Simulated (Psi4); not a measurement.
# Li2H2O2 ((LiOH)2 ring) at MP3/aug-cc-pVDZ

Aim: the energy change on altering one bond length of Li2H2O2 ((LiOH)2 ring) at MP3/aug-cc-pVDZ, from 2 runs. 

The results are computed with Psi4 1.11.

### Step 1. The structure to begin with

Li2H2O2: 6 atoms, total charge 0, spin state singlet. Geometry: a GFN2-xTB relaxation, a rough one for these elements and not checked as a minimum.

Bond lengths: Li1–O2 1.747 Å, O2–Li3 1.747 Å, Li1–O4 1.748 Å, Li3–O4 1.748 Å, O2–H5 0.955 Å, O4–H6 0.955 Å. Angles: Li1–O2–Li3 79.6°, O2–Li1–O4 100.4°, O2–Li3–O4 100.4°, Li1–O4–Li3 79.6°, Li1–O2–H5 140.2°, Li3–O2–H5 140.2°, Li1–O4–H6 140.3°, Li3–O4–H6 140.2°.

### Step 2. The energy at MP3/aug-cc-pVDZ

job.dat

```
memory 1600 mb

molecule {
  0 1
  Li     0.807460    -0.194960     0.749300
  O     -0.356790     1.105830     0.672450
  Li    -0.805350     0.196950    -0.750290
  O      0.357390    -1.105580    -0.672660
  H     -0.608920     1.893940     1.149240
  H      0.606200    -1.896180    -1.148040
  units angstrom
  symmetry c1
}

set {
  basis           aug-cc-pVDZ
  puream          true
  e_convergence   1e-09
  d_convergence   1e-08
  scf_type        pk
  num_frozen_docc 2
  mp_type         conv
}

energy('mp3')
```

Launch:

```bash
psi4 -n 1 job.dat job.out
```

job.out:

```text
[...]
  Running in c1 symmetry.
[...]
  Nuclear repulsion =   57.604543519962611
[...]
  Multiplicity = 1
[...]
  Nalpha       = 12
  Nbeta        = 12
[...]
    Number of basis functions: 110
[...]
   @RHF iter   1:  -165.58124990749153   -1.33769e+00   8.80496e-03 ADIIS/DIIS
[...]
   @RHF iter  10:  -165.96958078597976   -4.66116e-11   5.87201e-09 DIIS
[...]
    Orbital Energies [Eh]
    ---------------------
    Doubly Occupied:
       1A    -20.466635     2A    -20.466628     3A     -2.361230
       4A     -2.358211     5A     -1.212500     6A     -1.207909
       7A     -0.599875     8A     -0.558478     9A     -0.433920
      10A     -0.423904    11A     -0.421781    12A     -0.398364
[...]
  @RHF Final Energy:  -165.96958078597976
   => Energetics <=
    Nuclear Repulsion Energy =             57.6045435199626112
    One-Electron Energy =                -345.3293811862191660
    Two-Electron Energy =                 121.7552568802768320
    Total Energy =                       -165.9695807859797583
[...]
 Multipole Moments:
 ------------------------------------------------------------------------------------
     Multipole            Electronic (a.u.)      Nuclear  (a.u.)        Total (a.u.)
 ------------------------------------------------------------------------------------
 L = 1.  Multiply by 2.5417464519 to convert [e a0] to [Debye]
 Dipole X            :          0.0044641           -0.0045566           -0.0000925
 Dipole Y            :          0.0051664           -0.0039975            0.0011689
 Dipole Z            :         -0.0019515            0.0020676            0.0001161
 Magnitude           :                                                    0.0011783
[...]
	SCS-MP2 Total Energy (a.u.)        :  -166.43339280072237
	SOS-MP2 Total Energy (a.u.)        :  -166.42782375078997
[...]
	SOS-PI-MP2 Total Energy (a.u.)     :  -166.46307320962154
[...]
	MP2 Total Energy (a.u.)            :  -166.44453090058710
[...]
	SCS-MP3 Total Energy (a.u.)        :  -166.43365290531924
[...]
	MP3 Total Energy (a.u.)            :  -166.44557131897457
[...]
```

Wall time 34 s (1 thread of Intel Xeon at 2.70GHz, shared host); peak memory 1.6 GiB.

### Step 3. The distorted shape

job.inp

```
memory 1600 MB

molecule m {
  0 1
  Li     0.883101    -0.431398     0.606260
  O     -0.281149     0.869392     0.529410
  Li    -0.729709    -0.039488    -0.893330
  O      0.433031    -1.342018    -0.815700
  H     -0.608920     1.893940     1.149240
  H      0.681841    -2.132618    -1.291080
  units angstrom
  symmetry c1
}

set basis aug-cc-pVDZ
set reference rhf
set puream true
set e_convergence 1e-09
set d_convergence 1e-08
set scf_type pk
set num_frozen_docc 2
set mp_type conv

E, wfn = energy('mp3', return_wfn=True)
print_variables()
```

Launch:

```bash
psi4 -n 1 job.inp job.out
```

job.out:

```text
[...]
  Running in c1 symmetry.
[...]
  Nuclear repulsion =   56.374995552043856
[...]
  Multiplicity = 1
[...]
  Nalpha       = 12
  Nbeta        = 12
[...]
    Number of basis functions: 110
[...]
   @RHF iter   1:  -165.47014664429355   -1.38539e+00   9.07932e-03 DIIS/ADIIS
[...]
   @RHF iter  11:  -165.91115365960155   -1.34435e-11   6.76390e-09 DIIS
[...]
    Orbital Energies [Eh]
    ---------------------
    Doubly Occupied:
       1A    -20.491925     2A    -20.467962     3A     -2.364018
       4A     -2.360999     5A     -1.211640     6A     -1.159903
       7A     -0.585600     8A     -0.497677     9A     -0.433623
      10A     -0.422715    11A     -0.421339    12A     -0.397081
[...]
  @RHF Final Energy:  -165.91115365960155
   => Energetics <=
    Nuclear Repulsion Energy =             56.3749955520438562
    One-Electron Energy =                -342.9433351788122764
    Two-Electron Energy =                 120.6571859671668818
    Total Energy =                       -165.9111536596015526
[...]
 Multipole Moments:
 ------------------------------------------------------------------------------------
     Multipole            Electronic (a.u.)      Nuclear  (a.u.)        Total (a.u.)
 ------------------------------------------------------------------------------------
 L = 1.  Multiply by 2.5417464519 to convert [e a0] to [Debye]
 Dipole X            :          0.0717761           -0.0755240           -0.0037479
 Dipole Y            :         -0.2052637            0.2178316            0.0125679
 Dipole Z            :         -0.1292478            0.1362696            0.0070217
 Magnitude           :                                                    0.0148763
[...]
	SCS-MP2 Total Energy (a.u.)        :  -166.38890379448415
	SOS-MP2 Total Energy (a.u.)        :  -166.38345379858981
[...]
	SOS-PI-MP2 Total Energy (a.u.)     :  -166.41978457851201
[...]
	MP2 Total Energy (a.u.)            :  -166.39980378627288
[...]
	SCS-MP3 Total Energy (a.u.)        :  -166.38837579163578
[...]
	MP3 Total Energy (a.u.)            :  -166.39769177487941
[...]
```

Run time: 32 s. Hardware: 1 thread of Intel Xeon at 2.70GHz, shared host; peak memory 1.6 GiB.

### Step 4. What came out

At MP3/aug-cc-pVDZ, 2 core orbitals frozen:

```
                                                         quantity          value
                                        first shape: total energy  -166.44557 Eh
                 first shape: HOMO energy (Hartree–Fock orbitals)      -10.84 eV
                 first shape: LUMO energy (Hartree–Fock orbitals)        0.24 eV
               first shape: HOMO–LUMO gap (Hartree–Fock orbitals)       11.08 eV
         first shape: correlation energy (2 core orbitals frozen)     -476.0 mEh
                                    distorted shape: total energy  -166.39769 Eh
             distorted shape: HOMO energy (Hartree–Fock orbitals)      -10.81 eV
             distorted shape: LUMO energy (Hartree–Fock orbitals)        0.24 eV
           distorted shape: HOMO–LUMO gap (Hartree–Fock orbitals)       11.05 eV
     distorted shape: correlation energy (2 core orbitals frozen)     -486.5 mEh
energy change with the O2–H5 bond stretched from 0.955 to 1.241 Å       1.303 eV
```

What this shows: With the O2–H5 bond stretched from 0.955 to 1.241 Å the energy rises by 1.30 eV (126 kJ/mol). The first shape isn't relaxed at this level, so the change isn't measured from a minimum.
